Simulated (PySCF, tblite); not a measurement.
# C6H12O2: deprotonation, NMR shifts, part 4 of 4

tblite 0.8.0 and PySCF 2.14.0. Atoms count from 0.

## Step 26: NMR shifts: GIAO PBE0/pcSseg-1

Job settings and geometry (Å):

```
{"job": {"kind": "nmr", "xc": "PBE0", "basis": "pcSseg-1", "pop": false}, "charge": 0, "multiplicity": 1}
C      2.838706     1.383297     0.126678
C      1.517744     0.778906    -0.321859
C      1.255679    -0.596171     0.278278
C     -0.044195    -1.226010    -0.163407
O     -1.124176    -0.412745     0.296514
C     -2.358874    -0.799342    -0.045080
C     -3.396239     0.139610     0.495440
O     -2.582060    -1.784271    -0.702705
H      2.999934     2.377599    -0.316745
H      2.873274     1.499882     1.221912
H      3.691487     0.748315    -0.163539
H      1.498635     0.700443    -1.423593
H      0.687409     1.451763    -0.051373
H      2.069180    -1.287806    -0.002726
H      1.270928    -0.535324     1.380420
H     -0.103353    -1.308084    -1.261584
H     -0.164036    -2.242384     0.244495
H     -4.390654    -0.179273     0.164358
H     -3.353888     0.148579     1.594481
H     -3.193897     1.164471     0.152579
```

Level: GIAO PBE0/pcSseg-1 NMR shielding, non-relativistic, gas phase.

Log:

```text
coarse grid: 16128 points
cycle   1  E = -385.6112479114  dE =  9.395e-01  |g| = 9.130e-01  |ddm| = 3.745e+00
cycle   2  E = -385.3099529504  dE =  3.013e-01  |g| = 1.575e+00  |ddm| = 1.649e+00
cycle   3  E = -385.7600437090  dE = -4.501e-01  |g| = 2.715e-01  |ddm| = 1.180e+00
cycle   4  E = -385.7736199437  dE = -1.358e-02  |g| = 7.993e-02  |ddm| = 2.214e-01
cycle   5  E = -385.7745796316  dE = -9.597e-04  |g| = 2.565e-02  |ddm| = 5.310e-02
cycle   6  E = -385.7747176356  dE = -1.380e-04  |g| = 4.635e-03  |ddm| = 1.844e-02
cycle   7  E = -385.7747218814  dE = -4.246e-06  |g| = 1.292e-03  |ddm| = 3.880e-03
final grid: 154128 points
cycle   8  E = -385.8439622195  dE = -3.107e-05  |g| = 1.422e-02  |ddm| = 2.614e-02
cycle   9  E = -385.8439190925  dE =  4.313e-05  |g| = 2.094e-02  |ddm| = 2.184e-02
cycle  10  E = -385.8440015779  dE = -8.249e-05  |g| = 2.505e-03  |ddm| = 1.312e-02
cycle  11  E = -385.8440027457  dE = -1.168e-06  |g| = 4.222e-04  |ddm| = 1.644e-03
cycle  12  E = -385.8440027721  dE = -2.634e-08  |g| = 1.875e-04  |ddm| = 3.800e-04
cycle  13  E = -385.8440027789  dE = -6.794e-09  |g| = 2.901e-05  |ddm| = 1.529e-04
cycle  14  E = -385.8440027790  dE = -1.813e-10  |g| = 8.585e-06  |ddm| = 3.196e-05
converged SCF energy = -385.8440027790

GIAO shielding tensors (ppm)
atom      isotropic    diamagn.    paramagn.     s11        s22        s33       span
  0 C      168.062     244.148     -76.086    157.244    161.156    185.787     28.543
  1 C      161.117     248.861     -87.744    146.583    166.128    170.641     24.058
  2 C      151.027     250.290     -99.263    137.982    148.770    166.328     28.346
  3 C      118.086     246.952    -128.866    100.574    106.807    146.876     46.302
  4 O      120.880     405.657    -284.777    -60.466    189.057    234.049    294.515
  5 C        9.971     248.615    -238.644    -90.699     47.950     72.661    163.360
  6 C      162.753     247.402     -84.649    140.445    155.217    192.596     52.151
  7 O     -125.308     402.349    -527.657   -416.821   -243.595    284.491    701.312
  8 H       30.011      27.228       2.783     25.463     27.322     37.248     11.785
  9 H       30.373      28.569       1.805     26.230     28.558     36.332     10.102
 10 H       30.372      27.663       2.709     26.261     28.358     36.496     10.234
 11 H       30.282      32.568      -2.287     25.402     30.097     35.346      9.944
 12 H       29.595      33.734      -4.139     23.687     30.677     34.422     10.735
 13 H       30.043      31.907      -1.864     25.409     29.384     35.337      9.928
 14 H       29.732      32.992      -3.261     25.788     29.398     34.008      8.220
 15 H       27.552      33.306      -5.754     23.254     28.289     31.112      7.857
 16 H       27.341      31.897      -4.557     22.472     27.850     31.700      9.228
 17 H       29.584      25.513       4.071     25.413     27.918     35.420     10.006
 18 H       29.145      27.932       1.212     25.445     28.341     33.648      8.203
 19 H       29.176      29.453      -0.277     25.211     28.960     33.357      8.146
```

It took 26 s on 1 thread of Intel Xeon Platinum 8488C, shared host; peak memory 1.3 GiB.

No reference compound was run at this level, so shieldings alone are listed. Atoms listed in one row are averaged.

| atoms | environment | σ (ppm) |
| --- | --- | --- |
| C5 | ester carbonyl carbon | 10.0 |
| C3 | sp3 CH2 bonded to O | 118.1 |
| C2 | sp3 CH2 | 151.0 |
| C1 | sp3 CH2 | 161.1 |
| C6 | methyl carbon α to a carbonyl | 162.8 |
| C0 | methyl carbon | 168.1 |
| H15, H16 | hydrogen on an sp3 CH2 bonded to O | 27.45 |
| H17, H18, H19 | hydrogen on a methyl carbon α to a carbonyl | 29.30 |
| H13, H14 | hydrogen on an sp3 CH2 | 29.89 |
| H11, H12 | hydrogen on an sp3 CH2 | 29.94 |
| H8, H9, H10 | hydrogen on a methyl carbon | 30.25 |
| O7 | ester carbonyl oxygen | -125.3 |
| O4 | ester alkoxy oxygen | 120.9 |

## Step 27: NMR shifts (C6H11O2−, C=C([O-])OCCCC, multiplicity 1): GIAO PBE0/pcSseg-1

Job settings and geometry (Å):

```
{"job": {"kind": "nmr", "xc": "PBE0", "basis": "pcSseg-1", "pop": false}, "charge": -1, "multiplicity": 1}
C      2.616231     1.289216     0.398153
C      1.467900     0.711669    -0.415795
C      1.089113    -0.706702    -0.015302
C     -0.110394    -1.251541    -0.783944
O     -1.236110    -0.438013    -0.664962
C     -1.992841    -0.597614     0.542888
C     -2.870972     0.449981     0.748757
O     -1.766632    -1.621449     1.215924
H      2.864838     2.318273     0.089090
H      2.361518     1.318460     1.470399
H      3.531970     0.681157     0.296238
H      1.727952     0.732517    -1.491081
H      0.571326     1.343515    -0.308466
H      1.950692    -1.387565    -0.162220
H      0.839712    -0.738104     1.059088
H      0.129121    -1.298588    -1.863767
H     -0.334666    -2.272334    -0.426505
H     -3.535055     0.422843     1.614116
H     -2.932879     1.274994     0.037289
```

With the program's defaults for keys left out, this is: GIAO PBE0/pcSseg-1 NMR shielding, non-relativistic, gas phase.

Log:

```text
coarse grid: 15512 points
cycle   1  E = -384.9548764366  dE =  8.830e-01  |g| = 9.917e-01  |ddm| = 3.720e+00
cycle   2  E = -384.6837262754  dE =  2.712e-01  |g| = 1.558e+00  |ddm| = 2.668e+00
cycle   3  E = -385.1442163179  dE = -4.605e-01  |g| = 2.956e-01  |ddm| = 1.907e+00
cycle   4  E = -385.1625608232  dE = -1.834e-02  |g| = 7.034e-02  |ddm| = 2.958e-01
cycle   5  E = -385.1633690945  dE = -8.083e-04  |g| = 2.743e-02  |ddm| = 6.131e-02
cycle   6  E = -385.1635143538  dE = -1.453e-04  |g| = 6.218e-03  |ddm| = 2.278e-02
cycle   7  E = -385.1635207367  dE = -6.383e-06  |g| = 2.227e-03  |ddm| = 6.358e-03
final grid: 148760 points
cycle   8  E = -385.2337049093  dE = -2.244e-05  |g| = 1.510e-02  |ddm| = 2.991e-02
cycle   9  E = -385.2336356494  dE =  6.926e-05  |g| = 2.412e-02  |ddm| = 2.804e-02
cycle  10  E = -385.2337490243  dE = -1.134e-04  |g| = 2.123e-03  |ddm| = 1.874e-02
cycle  11  E = -385.2337499933  dE = -9.690e-07  |g| = 3.857e-04  |ddm| = 1.973e-03
cycle  12  E = -385.2337500127  dE = -1.938e-08  |g| = 2.063e-04  |ddm| = 4.602e-04
cycle  13  E = -385.2337500210  dE = -8.332e-09  |g| = 3.180e-05  |ddm| = 1.851e-04
cycle  14  E = -385.2337500212  dE = -1.886e-10  |g| = 1.212e-05  |ddm| = 3.625e-05
converged SCF energy = -385.2337500212

GIAO shielding tensors (ppm)
atom      isotropic    diamagn.    paramagn.     s11        s22        s33       span
  0 C      166.307     245.485     -79.178    154.471    159.048    185.403     30.932
  1 C      160.503     247.919     -87.416    146.091    165.926    169.494     23.404
  2 C      147.055     250.707    -103.653    126.063    149.435    165.666     39.603
  3 C      124.965     243.056    -118.091     95.220    125.517    154.159     58.939
  4 O      199.123     403.079    -203.956     88.172    207.668    301.527    213.355
  5 C       14.379     246.524    -232.145    -96.125     62.325     76.936    173.061
  6 C      153.332     254.837    -101.505    104.884    148.552    206.561    101.677
  7 O       89.891     406.411    -316.520    -43.630     11.955    301.347    344.977
  8 H       30.353      28.250       2.103     25.888     27.766     37.404     11.516
  9 H       30.445      29.892       0.553     26.366     29.025     35.944      9.578
 10 H       30.769      28.849       1.921     26.940     28.797     36.571      9.631
 11 H       30.640      32.319      -1.678     25.849     30.399     35.673      9.823
 12 H       29.079      33.021      -3.942     23.160     30.150     33.927     10.767
 13 H       31.082      32.916      -1.835     26.558     30.761     35.926      9.368
 14 H       29.368      33.668      -4.300     24.875     30.597     32.633      7.758
 15 H       28.824      31.248      -2.424     23.345     29.008     34.118     10.773
 16 H       26.347      30.789      -4.442     22.264     26.641     30.135      7.871
 17 H       30.098      30.730      -0.632     26.541     28.362     35.392      8.851
 18 H       29.671      33.637      -3.966     26.112     28.727     34.175      8.062
```

Run time: 25 s. Hardware: 1 thread of Intel Xeon Platinum 8488C, shared host; peak memory 1.3 GiB.

No reference compound was run at this level, so shieldings alone are listed. Atoms listed in one row are averaged.

| atoms | environment | σ (ppm) |
| --- | --- | --- |
| C5 | alkene carbon bearing oxygen | 14.4 |
| C3 | sp3 CH2 bonded to O | 125.0 |
| C2 | sp3 CH2 | 147.1 |
| C6 | β carbon of an enol-ether or enamine type C=C | 153.3 |
| C1 | sp3 CH2 | 160.5 |
| C0 | methyl carbon | 166.3 |
| H15, H16 | hydrogen on an sp3 CH2 bonded to O | 27.59 |
| H18 | hydrogen on a β carbon of an enol-ether or enamine type C=C | 29.67 |
| H11, H12 | hydrogen on an sp3 CH2 | 29.86 |
| H17 | hydrogen on a β carbon of an enol-ether or enamine type C=C | 30.10 |
| H13, H14 | hydrogen on an sp3 CH2 | 30.23 |
| H8, H9, H10 | hydrogen on a methyl carbon | 30.52 |
| O7 | oxygen bonded to C | 89.9 |
| O4 | ether oxygen | 199.1 |

## Step 28: Spectra of the species

Job settings and geometry (Å):

```
{"job": {"kind": "ac", "geom": {"xc": "PBE0", "basis": "ma-def2-SVP", "d3": "d3bj", "grid": 1}, "level": {"xc": "wB97X", "basis": "ma-def2-TZVP", "d3": "d3bj", "solvents": ["1,4-dioxane"]}, "spectra": true}, "charge": 0, "multiplicity": 1}
C      2.838706     1.383297     0.126678
C      1.517744     0.778906    -0.321859
C      1.255679    -0.596171     0.278278
C     -0.044195    -1.226010    -0.163407
O     -1.124176    -0.412745     0.296514
C     -2.358874    -0.799342    -0.045080
C     -3.396239     0.139610     0.495440
O     -2.582060    -1.784271    -0.702705
H      2.999934     2.377599    -0.316745
H      2.873274     1.499882     1.221912
H      3.691487     0.748315    -0.163539
H      1.498635     0.700443    -1.423593
H      0.687409     1.451763    -0.051373
H      2.069180    -1.287806    -0.002726
H      1.270928    -0.535324     1.380420
H     -0.103353    -1.308084    -1.261584
H     -0.164036    -2.242384     0.244495
H     -4.390654    -0.179273     0.164358
H     -3.353888     0.148579     1.594481
H     -3.193897     1.164471     0.152579
```

Log:

```text
nmr CCCCOC(C)=O +0: GIAO PBE0/pcSseg-1 NMR shielding, non-relativistic, gas phase
nmr C=C([O-])OCCCC -1: GIAO PBE0/pcSseg-1 NMR shielding, non-relativistic, gas phase
nmr CCC[CH-]OC(C)=O -1: GIAO PBE0/pcSseg-1 NMR shielding, non-relativistic, gas phase
```

It took 76 s on 1 thread of Intel Xeon Platinum 8488C, shared host; peak memory 1.3 GiB.

This step only lists the spectra that were run on the species above.

## Step 29: Outcome

What follows sums up all 4 parts.

```
                                                              quantity                                                                                       value
                             strongest single infrared mode (GFN2-xTB)                                                                       1781 cm⁻¹, 462 km/mol
                                          zero-point energy (GFN2-xTB)                                                                              107.6 kcal/mol
                                                           point group                                                                                          C1
                                  rotational constants (main isotopes)                                                                        4.90, 0.85, 0.77 GHz
                   ΔH of deprotonation, C6 (wB97X-D3(BJ)/ma-def2-TZVP)                                                                               1570.2 kJ/mol
                   ΔH of deprotonation, C3 (wB97X-D3(BJ)/ma-def2-TZVP)                                                                               1693.0 kJ/mol
                   ΔH of deprotonation, C1 (wB97X-D3(BJ)/ma-def2-TZVP)                                                                               1725.0 kJ/mol
                   ΔH of deprotonation, C0 (wB97X-D3(BJ)/ma-def2-TZVP)                                                                               1736.5 kJ/mol
shieldings of C, H (PBE0/pcSseg-1, a mean where the table joins atoms)  C5 10.0, C3 118.1, C2 151.0, C1 161.1, C6 162.8, C0 168.1, H15 27.4, H17 29.3 ppm and more
```

The lowest mode is slightly imaginary (10i cm⁻¹), a soft motion within the noise of the Hessian, so the minimum is not strictly shown. The strongest single mode, at 1781 cm⁻¹, moves mainly C5 and O7. GFN2-xTB is a fitted tight-binding method: band positions and strengths are rough. Its intensities can rank the bands wrongly. Relaxing lowered the energy by 0.045 eV in 6 steps; the close pair that moved most is C0–H9, from 1.088 to 1.102 Å (PBE0/ma-def2-SVP). No frequency check was run at this level, so the end point may be a saddle. At wB97X-D3(BJ)/ma-def2-TZVP the ΔH of deprotonation runs from 1570.2 kJ/mol (C6) to 1736.5 kJ/mol (C0). At PBE0/pcSseg-1: Shielding is most anisotropic at O7 (span 701 ppm, paramagnetic term -528 ppm).
